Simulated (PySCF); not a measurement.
# C3H4BFO2 (SMILES COB1OC=C1F): levels of theory compared

Aim: a comparison of 4 runs (HF/3-21G, BLYP/6-31G, PBE0/pcseg-1, MP2/3-21G) of C3H4BFO2. The job is set up through a Python script.

The results are computed with PySCF 2.14.0.

### 1 The molecule

C3H4BFO2: 11 atoms, total charge 0, spin state singlet. SMILES: `COB1OC=C1F`. Geometry: relaxed at PBE0-D4/def2-TZVP. This is one conformer, not always the lowest.

Bond lengths: C1–O2 1.423 Å, O2–B3 1.324 Å, B3–O4 1.420 Å, O4–C5 1.432 Å, B3–C6 1.568 Å, C5–C6 1.329 Å, C6–F7 1.321 Å, C1–H8 1.090 Å, C1–H9 1.090 Å, C1–H10 1.091 Å, C5–H11 1.082 Å. Some angles: C1–O2–B3 121.1°, O2–B3–O4 128.9°, O2–B3–C6 140.8°, O4–B3–C6 90.3°, B3–O4–C5 85.7°, O4–C5–C6 100.3°, B3–C6–C5 83.6°, B3–C6–F7 143.8°, C5–C6–F7 132.6°, O2–C1–H8 108.4°.

### 2 Energy and forces at HF/3-21G (run 1)

File run.py:

```python
import pyscf.grad
from pyscf import gto

molecule = gto.M(
    atom='''
C       -0.070100      -1.752700      -1.138400
O       -0.230000      -0.339200      -1.167400
B       -0.055900       0.390700      -0.077100
O        0.294300      -0.032700       1.232400
C        0.226500       1.354600       1.582500
C       -0.103800       1.881000       0.408100
F       -0.328000       3.122400       0.017100
H       -1.009300      -2.210900      -1.449800
H        0.712800      -2.024400      -1.847100
H        0.198100      -2.103500      -0.140600
H        0.431000       1.657900       2.600700
''',
    basis='3-21g',
    spin=0,
    verbose=4,
    max_memory=1860,
    charge=0,
)

mf = molecule.RHF()
mf.conv_tol = 1e-10
mf.kernel()
if not mf.converged:
    mf = mf.newton().run(mf.mo_coeff, mf.mo_occ)

energy = mf.e_tot
print('E(%s) = %.9f' % ('HF', energy))
grad = mf.Gradients().kernel()
dip = mf.dip_moment()
pop, q = mf.mulliken_pop()
```

Command:

```console
OMP_NUM_THREADS=1 python run.py
```

Standard output:

```text
PySCF version 2.14.0

[... 71 lines left out ...]
converged SCF energy = -387.638719481797
[... 12 lines left out ...]
Dipole moment(X, Y, Z, Debye):  0.31156, -2.09034,  0.36591
[... 44 lines left out ...]
pop of  4 C 3py           0.20253
pop of  4 C 3pz           0.40783
pop of  5 C 1s            1.98870
pop of  5 C 2s            0.36945
pop of  5 C 3s            1.05014
pop of  5 C 2px           0.46817
pop of  5 C 2py           0.49278
pop of  5 C 2pz           0.60998
pop of  5 C 3px           0.58618
pop of  5 C 3py           0.25877
pop of  5 C 3pz           0.30355
pop of  6 F 1s            1.98552
pop of  6 F 2s            0.44611
pop of  6 F 3s            1.56704
pop of  6 F 2px           0.89157
pop of  6 F 2py           0.68515
pop of  6 F 2pz           0.88212
pop of  6 F 3px           1.02083
pop of  6 F 3py           0.89950
pop of  6 F 3pz           1.00530
pop of  7 H 1s            0.47995
pop of  7 H 2s            0.30048
pop of  8 H 1s            0.47995
pop of  8 H 2s            0.30050
pop of  9 H 1s            0.47562
pop of  9 H 2s            0.30108
pop of  10 H 1s           0.46839
pop of  10 H 2s           0.26012
 ** Mulliken atomic charges  **
charge of    0C =     -0.28889
charge of    1O =     -0.68682
charge of    2B =      1.23452
charge of    3O =     -0.71897
charge of    4C =      0.03708
charge of    5C =     -0.12772
charge of    6F =     -0.38313
charge of    7H =      0.21957
charge of    8H =      0.21955
charge of    9H =      0.22330
charge of   10H =      0.27150
```

Run time: 2.9 s. Hardware: 1 thread of Arm Neoverse V1, shared host; peak memory 0.14 GiB.

### 3 Energy and forces at BLYP/6-31G (run 2)

File input.xyz:

```xyz
11

C     -0.070100    -1.752700    -1.138400
O     -0.230000    -0.339200    -1.167400
B     -0.055900     0.390700    -0.077100
O      0.294300    -0.032700     1.232400
C      0.226500     1.354600     1.582500
C     -0.103800     1.881000     0.408100
F     -0.328000     3.122400     0.017100
H     -1.009300    -2.210900    -1.449800
H      0.712800    -2.024400    -1.847100
H      0.198100    -2.103500    -0.140600
H      0.431000     1.657900     2.600700
```

File job.py:

```python
from pyscf import gto, dft

mol = gto.M(
    atom='input.xyz',
    spin=0,
    verbose=4,
    basis='6-31g',
    max_memory=1860,
)

calc0 = dft.RKS(mol)
calc0.xc = 'blyp'
calc0.grids.level = 5
calc0.conv_tol = 1e-10
calc0.kernel()
if not calc0.converged:
    calc0 = calc0.newton().run(calc0.mo_coeff, calc0.mo_occ)

energy = calc0.e_tot
print('E(%s) = %.9f' % ('BLYP', energy))
grad = calc0.nuc_grad_method().kernel()
calc0.analyze()
```

Command:

```console
OMP_NUM_THREADS=1 python job.py
```

Standard output:

```text
PySCF version 2.14.0

[... 87 lines left out ...]
converged SCF energy = -391.647839557023
[... 22 lines left out ...]
MO #1   energy= -24.3122988025987  occ= 2
[... 6 lines left out ...]
MO #8   energy= -1.12267495031018  occ= 2
[... 6 lines left out ...]
MO #15  energy= -0.482737970107874 occ= 2
[... 6 lines left out ...]
MO #22  energy= -0.314329712368445 occ= 2
[... 6 lines left out ...]
MO #29  energy= 0.0646926682598257 occ= 0
[... 6 lines left out ...]
MO #36  energy= 0.171959775598891  occ= 0
[... 6 lines left out ...]
MO #43  energy= 0.497881432335177  occ= 0
[... 6 lines left out ...]
MO #50  energy= 0.636929846043864  occ= 0
[... 6 lines left out ...]
MO #57  energy= 0.921848148576206  occ= 0
[... 6 lines left out ...]
MO #64  energy= 1.24859791104376   occ= 0
[... 6 lines left out ...]
MO #71  energy= 2.26534647621187   occ= 0
[... 46 lines left out ...]
pop of  4 C 3pz           0.00899
pop of  5 C 1s            1.99984
pop of  5 C 2s            0.93585
pop of  5 C 3s            0.00986
pop of  5 C 2px           1.06303
pop of  5 C 2py           0.81003
pop of  5 C 2pz           1.07093
pop of  5 C 3px           0.00333
pop of  5 C 3py           0.01798
pop of  5 C 3pz           0.01658
pop of  6 F 1s            1.99996
pop of  6 F 2s            1.82634
pop of  6 F 3s            0.00451
pop of  6 F 2px           1.88425
pop of  6 F 2py           1.56248
pop of  6 F 2pz           1.90758
pop of  6 F 3px           0.00101
pop of  6 F 3py           0.00185
pop of  6 F 3pz           0.00177
pop of  7 H 1s            0.86356
pop of  7 H 2s            0.00927
pop of  8 H 1s            0.86358
pop of  8 H 2s            0.00927
pop of  9 H 1s            0.86452
pop of  9 H 2s            0.01011
pop of  10 H 1s           0.85124
pop of  10 H 2s           0.01075
 ** Mulliken atomic charges  **
charge of    0C =     -0.12662
charge of    1O =     -0.26956
charge of    2B =      0.34310
charge of    3O =     -0.40230
charge of    4C =      0.05483
charge of    5C =      0.07259
charge of    6F =     -0.18974
charge of    7H =      0.12717
charge of    8H =      0.12715
charge of    9H =      0.12537
charge of   10H =      0.13801
Dipole moment(X, Y, Z, Debye):  0.21336, -1.94083,  0.01126
```

It took 37 s on 1 thread of Arm Neoverse V1, shared host; peak memory 0.71 GiB.

Run 3 isn't shown in full; the table further down has it.

### 4 Energy and forces at MP2/3-21G (run 4)

File input.py:

```python
# COB1OC=C1F
import pyscf.grad
from pyscf import gto, scf, mp

mol = gto.Mole()
mol.atom = '''
C       -0.070100      -1.752700      -1.138400
O       -0.230000      -0.339200      -1.167400
B       -0.055900       0.390700      -0.077100
O        0.294300      -0.032700       1.232400
C        0.226500       1.354600       1.582500
C       -0.103800       1.881000       0.408100
F       -0.328000       3.122400       0.017100
H       -1.009300      -2.210900      -1.449800
H        0.712800      -2.024400      -1.847100
H        0.198100      -2.103500      -0.140600
H        0.431000       1.657900       2.600700
'''
mol.max_memory = 1860
mol.basis = '3-21g'
mol.charge = 0
mol.verbose = 4
mol.build()

mf = scf.RHF(mol)
mf.conv_tol = 1e-10
mf.kernel()
if not mf.converged:
    mf = mf.newton().run(mf.mo_coeff, mf.mo_occ)

pt = mp.MP2(mf, frozen=7).run()
energy = pt.e_tot
print('E(%s) = %.9f' % ('MP2', energy))
grad = pt.Gradients().kernel()
mf.analyze()
```

Command:

```console
OMP_NUM_THREADS=1 python input.py
```

Standard output:

```text
PySCF version 2.14.0

[... 71 lines left out ...]
converged SCF energy = -387.638719481797
[... 26 lines left out ...]
MO #1   energy= -26.1822828214567  occ= 2
[... 6 lines left out ...]
MO #8   energy= -1.62028280715935  occ= 2
[... 6 lines left out ...]
MO #15  energy= -0.724587484082681 occ= 2
[... 6 lines left out ...]
MO #22  energy= -0.55072944833582  occ= 2
[... 6 lines left out ...]
MO #29  energy= 0.265412040398303  occ= 0
[... 6 lines left out ...]
MO #36  energy= 0.43642621576026   occ= 0
[... 6 lines left out ...]
MO #43  energy= 0.934555132830638  occ= 0
[... 6 lines left out ...]
MO #50  energy= 1.07706324067774   occ= 0
[... 6 lines left out ...]
MO #57  energy= 1.83071404174664   occ= 0
[... 6 lines left out ...]
MO #64  energy= 2.28820739846356   occ= 0
[... 6 lines left out ...]
MO #71  energy= 4.34052958485621   occ= 0
[... 46 lines left out ...]
pop of  4 C 3pz           0.00519
pop of  5 C 1s            1.99967
pop of  5 C 2s            0.93865
pop of  5 C 3s            0.00390
pop of  5 C 2px           1.04027
pop of  5 C 2py           0.82620
pop of  5 C 2pz           1.06906
pop of  5 C 3px           0.00401
pop of  5 C 3py           0.01131
pop of  5 C 3pz           0.01394
pop of  6 F 1s            1.99982
pop of  6 F 2s            1.82211
pop of  6 F 3s            0.00284
pop of  6 F 2px           1.92323
pop of  6 F 2py           1.57292
pop of  6 F 2pz           1.91992
pop of  6 F 3px           0.00076
pop of  6 F 3py           0.00034
pop of  6 F 3pz           0.00152
pop of  7 H 1s            0.88250
pop of  7 H 2s            0.01128
pop of  8 H 1s            0.88252
pop of  8 H 2s            0.01128
pop of  9 H 1s            0.87950
pop of  9 H 2s            0.01168
pop of  10 H 1s           0.84993
pop of  10 H 2s           0.01428
 ** Mulliken atomic charges  **
charge of    0C =     -0.02263
charge of    1O =     -0.39687
charge of    2B =      0.51402
charge of    3O =     -0.50887
charge of    4C =      0.10778
charge of    5C =      0.09298
charge of    6F =     -0.24346
charge of    7H =      0.10623
charge of    8H =      0.10621
charge of    9H =      0.10882
charge of   10H =      0.13579
Dipole moment(X, Y, Z, Debye):  0.31156, -2.09034,  0.36591
```

It took 5.4 s on 1 thread of Arm Neoverse V1, shared host; peak memory 0.27 GiB.

### 5 All runs side by side

```tsv
run	level	integration grid	frozen core orbitals	energy (Eh)	dipole moment (D) of the reference	HOMO energy (eV)	LUMO energy (eV)	wall time
1	HF/3-21G	–	–	-387.638719	2.14	-9.59	3.24	2.9 s
2	BLYP/6-31G	5	–	-391.647840	1.95	-4.90	-1.49	37 s
3	PBE0/pcseg-1	5	–	-391.357743	1.98	-6.71	-0.85	73 s
4	MP2/3-21G	–	7	-388.296901	2.14	-9.59	3.24	5.4 s
```

### 6 Summary of results

```
                                          quantity          value
                               run 4: total energy  -388.29690 Eh
       run 4: dipole moment (Hartree–Fock density)         2.14 D
        run 4: HOMO energy (Hartree–Fock orbitals)       -9.59 eV
        run 4: LUMO energy (Hartree–Fock orbitals)        3.24 eV
      run 4: HOMO–LUMO gap (Hartree–Fock orbitals)       12.82 eV
run 4: correlation energy (7 core orbitals frozen)     -658.2 mEh
                   run 4: largest force on an atom     3.250 eV/Å
```

In words: Over runs 1, 2, 3 the dipole moment (its size) runs from 1.95 D (BLYP/6-31G) to 2.14 D (HF/3-21G). The two ends differ in method and basis. Over runs 1, 2, 3 the HOMO–LUMO gap runs from 3.41 eV (BLYP/6-31G) to 12.82 eV (HF/3-21G). Totals of different functionals can't be ranked against each other. All runs together took 2 min, the longest 73 s.
